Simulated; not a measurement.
# ZnBrF: an energy map over two coordinates

A grid of calculations on BrFZn, SMILES [F][Zn][Br], to see where the energy is lowest and how it rises around there.

Method: RKS PBE0-D4/def2-TZVP; program: unnamed code.

## (1) The starting structure

3 atoms, charge 0, spin multiplicity 1.

Atoms are counted from 1 here; the program's logs count them from 0.

Bond lengths: F1–Zn2 1.748 Å, Zn2–Br3 2.225 Å. Angles: F1–Zn2–Br3 179.8°.

As a file:

```mol
BrFZn
  3D, bonds by distance, orders not assigned

  3  2  0  0  0  0  0  0  0  0999 V2000
   -1.5442    0.8071   -0.7636 F   0  0
   -0.1327    0.0456   -0.0684 Zn  0  0
    1.6660   -0.9175    0.8187 Br  0  0
  1  2  8  0
  2  3  8  0
M  END
```

## (2) Geometry optimisation

File input.yaml:

```yaml
crystal:
  periodic: [false, false, false]
  atoms:
    - { symbol: F, position_ang: [-1.544226, 0.807081, -0.7636] }
    - { symbol: Zn, position_ang: [-0.132657, 0.045631, -0.068376] }
    - { symbol: Br, position_ang: [1.665982, -0.917512, 0.818677] }
basis:
  gaussian: { orbitals: def2-TZVP }
hamiltonian:
  xc: pbe0
  dispersion: d4
output:
  forces: true
relax:
  f_tol: 0.003
  max_steps: 120
```

Command:

```
$ dft run input.yaml --threads 1 --pin off --max-ram 2560MiB --backend cpu --events-out ev --progress --plain --runs-dir out
```

What it wrote, cut to the lines that bear on the results:

```text
Warning: RAYON_NUM_THREADS=1 ignored (pool sized by the plan → 1); use --threads N
[...]
Functional definition: PBE0
[...]
1110 factors; their error is unknown
[...]
mean field -121169.23586850 eV, -4452.8872867095 hartree, gradient 6.2e-5 eV, S^2 0.000000; 0 other end points of the search recorded, 0 dependent functions left out
[...]
reference -121169.23589787 eV, -4452.8872877889 hartree; 37, 37 occupied and 90, 90 virtual orbitals, 1110 factors
relax step   1: F+E_penalty+E_count = -121169.27626986 eV  Δ(F+E_penalty+E_count) = +0.000e0 eV  max|allowed force component| = 1.660e-1 eV/Å  Δτ_max = 0.0000 Å  (27 SCF iters, accepted)
[...]
relax step   3: F+E_penalty+E_count = -121169.27818127 eV  Δ(F+E_penalty+E_count) = -1.536e-4 eV  max|allowed force component| = 1.211e-2 eV/Å  Δτ_max = 0.0026 Å  (33 SCF iters, accepted)
[...]
relax step   4: F+E_penalty+E_count = -121169.27818446 eV  Δ(F+E_penalty+E_count) = -3.195e-6 eV  max|allowed force component| = 5.585e-5 eV/Å  Δτ_max = 0.0002 Å  (34 SCF iters, accepted)
1110 factors; their error is unknown
mean field -121169.23764562 eV, -4452.8873520172 hartree, gradient 2.1e-5 eV, S^2 0.000000; 1 other end points of the search recorded, 0 dependent functions left out
[...]
reference -121169.23767499 eV, -4452.8873530966 hartree; 37, 37 occupied and 90, 90 virtual orbitals, 1110 factors
Total energy: -121169.27821383 eV, -4452.8888428718 hartree
Atom 0 at    -1.537561     0.802315    -0.760513 Å, force     0.000011    -0.000013     0.000004 eV/Å
Atom 1 at    -0.129629     0.046071    -0.066538 Å, force    -0.000056     0.000042    -0.000026 eV/Å
Atom 2 at     1.656289    -0.913186     0.813752 Å, force     0.000045    -0.000029     0.000021 eV/Å
Dipole moment:     0.163901    -0.088041     0.080787 e Å
```

It took 25 s on 1 thread of Intel Xeon at 2.70GHz, shared host; peak memory 0.3 GiB.

Energy and force along the way:

| step | energy from step 1 (eV) | largest force component (eV/Å) |
| --- | --- | --- |
| 1 | 0.0000 | 0.1660 |
| 2 | -0.0018 | 0.0606 |
| 3 | -0.0019 | 0.0121 |
| 4 | -0.0019 | 0.0001 |

Bonds that changed most:

| bond | before (Å) | after (Å) | change (Å) |
| --- | --- | --- | --- |
| Zn2–Br3 | 2.225 | 2.210 | -0.015 |
| F1–Zn2 | 1.748 | 1.742 | -0.006 |

## (3) The grid

- angle F1–Zn2–Br3 (carried through 180): 13 values from 140.0 to 220.0 °
- change of the bonds Zn2–F1, Zn2–Br3, all alike: 13 values from −0.217 to 0.336 Å

Nothing else is relaxed (all other coordinates rigid). Energies count from the relaxed molecule at the same level. Points are written as (first, second).

Of the runs on the grid, 3 are shown in the steps below; the others differ only in the two coordinates.

## (4) Grid point (180.0°, 0.013 Å)

File input.yaml:

```yaml
crystal:
  periodic: [false, false, false]
  atoms:
    - { symbol: F, position_ang: [-1.548064, 0.807956, -0.765697] }
    - { symbol: Zn, position_ang: [-0.129629, 0.046071, -0.066538] }
    - { symbol: Br, position_ang: [1.666797, -0.918829, 0.818923] }
basis:
  gaussian: { orbitals: def2-TZVP }
hamiltonian:
  xc: pbe0
  dispersion: d4
output:
  forces: true
```

Command:

```
$ dft run input.yaml --threads 1 --pin off --max-ram 2560MiB --backend cpu --events-out ev --progress --plain --runs-dir out
```

What it wrote, cut to the lines that bear on the results:

```text
Warning: RAYON_NUM_THREADS=1 ignored (pool sized by the plan → 1); use --threads N
[...]
[... 1 set-up line as earlier in the session ...]
[...]
1110 factors; their error is unknown
[...]
mean field -121169.23460559 eV, -4452.8872402983 hartree, gradient 6.4e-5 eV, S^2 0.000000; 0 other end points of the search recorded, 0 dependent functions left out
[...]
reference -121169.23463493 eV, -4452.8872413767 hartree; 37, 37 occupied and 90, 90 virtual orbitals, 1110 factors
Total energy: -121169.27499683 eV, -4452.8887246489 hartree
Atom 0 at    -1.548064     0.807956    -0.765697 Å, force     0.248894    -0.133694     0.122687 eV/Å
Atom 1 at    -0.129629     0.046071    -0.066538 Å, force    -0.102202     0.054908    -0.050387 eV/Å
Atom 2 at     1.666797    -0.918829     0.818923 Å, force    -0.146691     0.078786    -0.072300 eV/Å
Dipole moment:     0.167496    -0.089972     0.082564 e Å
```

It took 4.4 s on 1 thread of Intel Xeon at 2.70GHz, shared host; peak memory 0.29 GiB.

That is 0.31 kJ/mol from the zero.

## (5) Grid point (193.3°, −0.079 Å)

File input.yaml:

```yaml
crystal:
  periodic: [false, false, false]
  atoms:
    - { symbol: F, position_ang: [-1.39709, 0.726863, -0.90128] }
    - { symbol: Zn, position_ang: [-0.129629, 0.046071, -0.066538] }
    - { symbol: Br, position_ang: [1.667464, -0.919188, 0.550198] }
basis:
  gaussian: { orbitals: def2-TZVP }
hamiltonian:
  xc: pbe0
  dispersion: d4
output:
  forces: true
```

Command:

```
$ dft run input.yaml --threads 1 --pin off --max-ram 2560MiB --backend cpu --events-out ev --progress --plain --runs-dir out
```

What it wrote, cut to the lines that bear on the results:

```text
Warning: RAYON_NUM_THREADS=1 ignored (pool sized by the plan → 1); use --threads N
[...]
[... 1 set-up line as earlier in the session ...]
[...]
1110 factors; their error is unknown
[...]
mean field -121169.04914298 eV, -4452.8804246730 hartree, gradient 4.4e-5 eV, S^2 0.000000; 0 other end points of the search recorded, 0 dependent functions left out
[...]
reference -121169.04917236 eV, -4452.8804257530 hartree; 37, 37 occupied and 90, 90 virtual orbitals, 1110 factors
Total energy: -121169.09097600 eV, -4452.8819620084 hartree
Atom 0 at    -1.397090     0.726863    -0.901280 Å, force    -1.997249     1.072776    -1.030933 eV/Å
Atom 1 at    -0.129629     0.046071    -0.066538 Å, force     0.875728    -0.470377     0.445431 eV/Å
Atom 2 at     1.667464    -0.919188     0.550198 Å, force     1.121521    -0.602399     0.585503 eV/Å
Dipole moment:     0.081202    -0.043620     0.214470 e Å
```

Run time: 4.4 s. Hardware: 1 thread of Intel Xeon at 2.70GHz, shared host; peak memory 0.3 GiB.

That is 18 kJ/mol from the zero.

## (6) Grid point (140.0°, 0.013 Å)

File input.yaml:

```yaml
crystal:
  periodic: [false, false, false]
  atoms:
    - { symbol: F, position_ang: [-1.673182, 0.875161, -0.172846] }
    - { symbol: Zn, position_ang: [-0.129629, 0.046071, -0.066538] }
    - { symbol: Br, position_ang: [1.291665, -0.717334, 1.462957] }
basis:
  gaussian: { orbitals: def2-TZVP }
hamiltonian:
  xc: pbe0
  dispersion: d4
output:
  forces: true
```

Command:

```
$ dft run input.yaml --threads 1 --pin off --max-ram 2560MiB --backend cpu --events-out ev --progress --plain --runs-dir out
```

What it wrote, cut to the lines that bear on the results:

```text
Warning: RAYON_NUM_THREADS=1 ignored (pool sized by the plan → 1); use --threads N
[...]
[... 1 set-up line as earlier in the session ...]
[...]
1110 factors; their error is unknown
[...]
mean field -121168.87317084 eV, -4452.8739578162 hartree, gradient 5.2e-5 eV, S^2 0.000000; 0 other end points of the search recorded, 0 dependent functions left out
[...]
reference -121168.87319985 eV, -4452.8739588823 hartree; 37, 37 occupied and 90, 90 virtual orbitals, 1110 factors
Total energy: -121168.91503529 eV, -4452.8754963063 hartree
Atom 0 at    -1.673182     0.875161    -0.172846 Å, force     0.039664    -0.021311    -0.572044 eV/Å
Atom 1 at    -0.129629     0.046071    -0.066538 Å, force    -0.373527     0.200643     0.836981 eV/Å
Atom 2 at     1.291665    -0.717334     1.462957 Å, force     0.333863    -0.179331    -0.264938 eV/Å
Dipole moment:     0.321463    -0.172673    -0.416062 e Å
```

Wall time 4.1 s (1 thread of Intel Xeon at 2.70GHz, shared host); peak memory 0.3 GiB.

That is 35 kJ/mol from the zero.

## (7) Energy over the grid

91 points were computed, 78 more follow by symmetry. Energies in kJ/mol, from the relaxed molecule at the same level:

```tsv
change of the bonds Zn2–F1, Zn2–Br3, all alike (Å) ↓, angle F1–Zn2–Br3 (carried through 180) (°) →	140.0	146.7	153.3	160.0	166.7	173.3	180.0	186.7	193.3	200.0	206.7	213.3	220.0
0.336	150	143	137	133	130	128	127	128	130	133	137	143	150
0.290	125	117	112	107	104	102	101	102	104	107	112	117	125
0.244	101	94	88	83	79	77	76	77	79	83	88	94	101
0.198	80	72	66	60	57	55	54	55	57	60	66	72	80
0.152	62	54	47	41	37	35	34	35	37	41	47	54	62
0.105	48	38	31	25	21	18	17	18	21	25	31	38	48
0.059	38	28	21	14	10	7	6	7	10	14	21	28	38
0.013	35	25	16	9	4	1	0	1	4	9	16	25	35
−0.033	40	28	19	12	6	3	2	3	6	12	19	28	40
−0.079	54	42	32	24	18	15	13	15	18	24	32	42	54
−0.125	80	67	57	48	42	38	37	38	42	48	57	67	80
−0.171	122	108	96	87	80	76	75	76	80	87	96	108	122
−0.217	184	168	155	145	138	134	132	134	138	145	155	168	184
```

On the same grid, dipole moment (D):

| change of the bonds Zn2–F1, Zn2–Br3, all alike (Å) ↓, angle F1–Zn2–Br3 (carried through 180) (°) → | 140.0 | 146.7 | 153.3 | 160.0 | 166.7 | 173.3 | 180.0 | 186.7 | 193.3 | 200.0 | 206.7 | 213.3 | 220.0 |
| --- | --- | --- | --- | --- | --- | --- | --- | --- | --- | --- | --- | --- | --- |
| 0.336 | 3.40 | 2.95 | 2.53 | 2.12 | 1.78 | 1.54 | 1.45 | 1.54 | 1.78 | 2.12 | 2.53 | 2.95 | 3.40 |
| 0.290 | 3.30 | 2.87 | 2.45 | 2.05 | 1.72 | 1.48 | 1.39 | 1.48 | 1.72 | 2.05 | 2.45 | 2.87 | 3.30 |
| 0.244 | 3.21 | 2.78 | 2.37 | 1.98 | 1.65 | 1.42 | 1.33 | 1.42 | 1.65 | 1.98 | 2.37 | 2.78 | 3.21 |
| 0.198 | 3.10 | 2.68 | 2.28 | 1.91 | 1.58 | 1.36 | 1.27 | 1.36 | 1.58 | 1.91 | 2.28 | 2.68 | 3.10 |
| 0.152 | 3.00 | 2.59 | 2.20 | 1.83 | 1.51 | 1.29 | 1.21 | 1.29 | 1.51 | 1.83 | 2.20 | 2.59 | 3.00 |
| 0.105 | 2.89 | 2.49 | 2.11 | 1.75 | 1.44 | 1.22 | 1.14 | 1.22 | 1.44 | 1.75 | 2.11 | 2.49 | 2.89 |
| 0.059 | 2.77 | 2.38 | 2.02 | 1.67 | 1.37 | 1.15 | 1.07 | 1.15 | 1.37 | 1.67 | 2.02 | 2.38 | 2.77 |
| 0.013 | 2.66 | 2.28 | 1.92 | 1.58 | 1.29 | 1.08 | 1.00 | 1.08 | 1.29 | 1.58 | 1.92 | 2.28 | 2.66 |
| −0.033 | 2.54 | 2.17 | 1.82 | 1.49 | 1.21 | 1.00 | 0.92 | 1.00 | 1.21 | 1.49 | 1.82 | 2.17 | 2.54 |
| −0.079 | 2.42 | 2.06 | 1.72 | 1.40 | 1.12 | 0.92 | 0.84 | 0.92 | 1.12 | 1.40 | 1.72 | 2.06 | 2.42 |
| −0.125 | 2.29 | 1.95 | 1.62 | 1.31 | 1.03 | 0.83 | 0.75 | 0.83 | 1.03 | 1.31 | 1.62 | 1.95 | 2.29 |
| −0.171 | 2.17 | 1.83 | 1.51 | 1.21 | 0.94 | 0.74 | 0.66 | 0.74 | 0.94 | 1.21 | 1.51 | 1.83 | 2.17 |
| −0.217 | 2.04 | 1.71 | 1.41 | 1.11 | 0.84 | 0.64 | 0.56 | 0.64 | 0.84 | 1.11 | 1.41 | 1.71 | 2.04 |

On the same grid, largest force on an atom (eV/Å):

```csv
"change of the bonds Zn2–F1, Zn2–Br3, all alike (Å) ↓, angle F1–Zn2–Br3 (carried through 180) (°) →",140.0,146.7,153.3,160.0,166.7,173.3,180.0,186.7,193.3,200.0,206.7,213.3,220.0
0.336,3.4,3.5,3.5,3.5,3.5,3.6,3.6,3.6,3.5,3.5,3.5,3.5,3.4
0.290,3.3,3.3,3.4,3.4,3.4,3.4,3.4,3.4,3.4,3.4,3.4,3.3,3.3
0.244,3.1,3.1,3.1,3.2,3.2,3.2,3.2,3.2,3.2,3.2,3.1,3.1,3.1
0.198,2.7,2.8,2.8,2.9,2.9,2.9,2.9,2.9,2.9,2.9,2.8,2.8,2.7
0.152,2.3,2.4,2.4,2.5,2.5,2.5,2.5,2.5,2.5,2.5,2.4,2.4,2.3
0.105,1.8,1.8,1.9,1.9,1.9,1.9,1.9,1.9,1.9,1.9,1.9,1.8,1.8
0.059,1.4,1.3,1.2,1.2,1.2,1.2,1.2,1.2,1.2,1.2,1.2,1.3,1.4
0.013,0.9,0.9,0.7,0.6,0.4,0.3,0.3,0.3,0.4,0.6,0.7,0.9,0.9
−0.033,1.4,1.2,1.1,1.0,1.0,0.9,0.9,0.9,1.0,1.0,1.1,1.2,1.4
−0.079,2.9,2.8,2.6,2.6,2.5,2.5,2.4,2.5,2.5,2.6,2.6,2.8,2.9
−0.125,4.9,4.8,4.6,4.5,4.5,4.4,4.4,4.4,4.5,4.5,4.6,4.8,4.9
−0.171,7.5,7.3,7.2,7.1,7.0,7.0,7.0,7.0,7.0,7.1,7.2,7.3,7.5
−0.217,10.8,10.6,10.5,10.4,10.3,10.2,10.2,10.2,10.3,10.4,10.5,10.6,10.8
```

## (8) Results

| quantity | value |
| --- | --- |
| lowest point | (180.0°, 0.013 Å), 0.31 kJ/mol |
| highest computed point | (140.0°, −0.217 Å), 183 kJ/mol above the lowest |
| dipole moment (D) | 0.56 at (180.0°, −0.217 Å) to 3.40 at (140.0°, 0.336 Å); 1.00 at the lowest point |
| largest force on an atom (eV/Å) | 0.3 at (180.0°, 0.013 Å) to 10.8 at (140.0°, −0.217 Å); 0.3 at the lowest point |
| time for the whole task | 7.9 min on 1 thread, shared host |

**Reading.** The lowest computed point is at (180.0°, 0.013 Å), 0.31 kJ/mol from the relaxed molecule at the same level. The grid is coarse, so the true minimum lies between grid points and may sit elsewhere than the lowest one. It is the only kind of minimum in the scanned range. The highest computed point, (140.0°, −0.217 Å), lies 183 kJ/mol above the lowest. Round the minimum the two coordinates are nearly uncoupled.
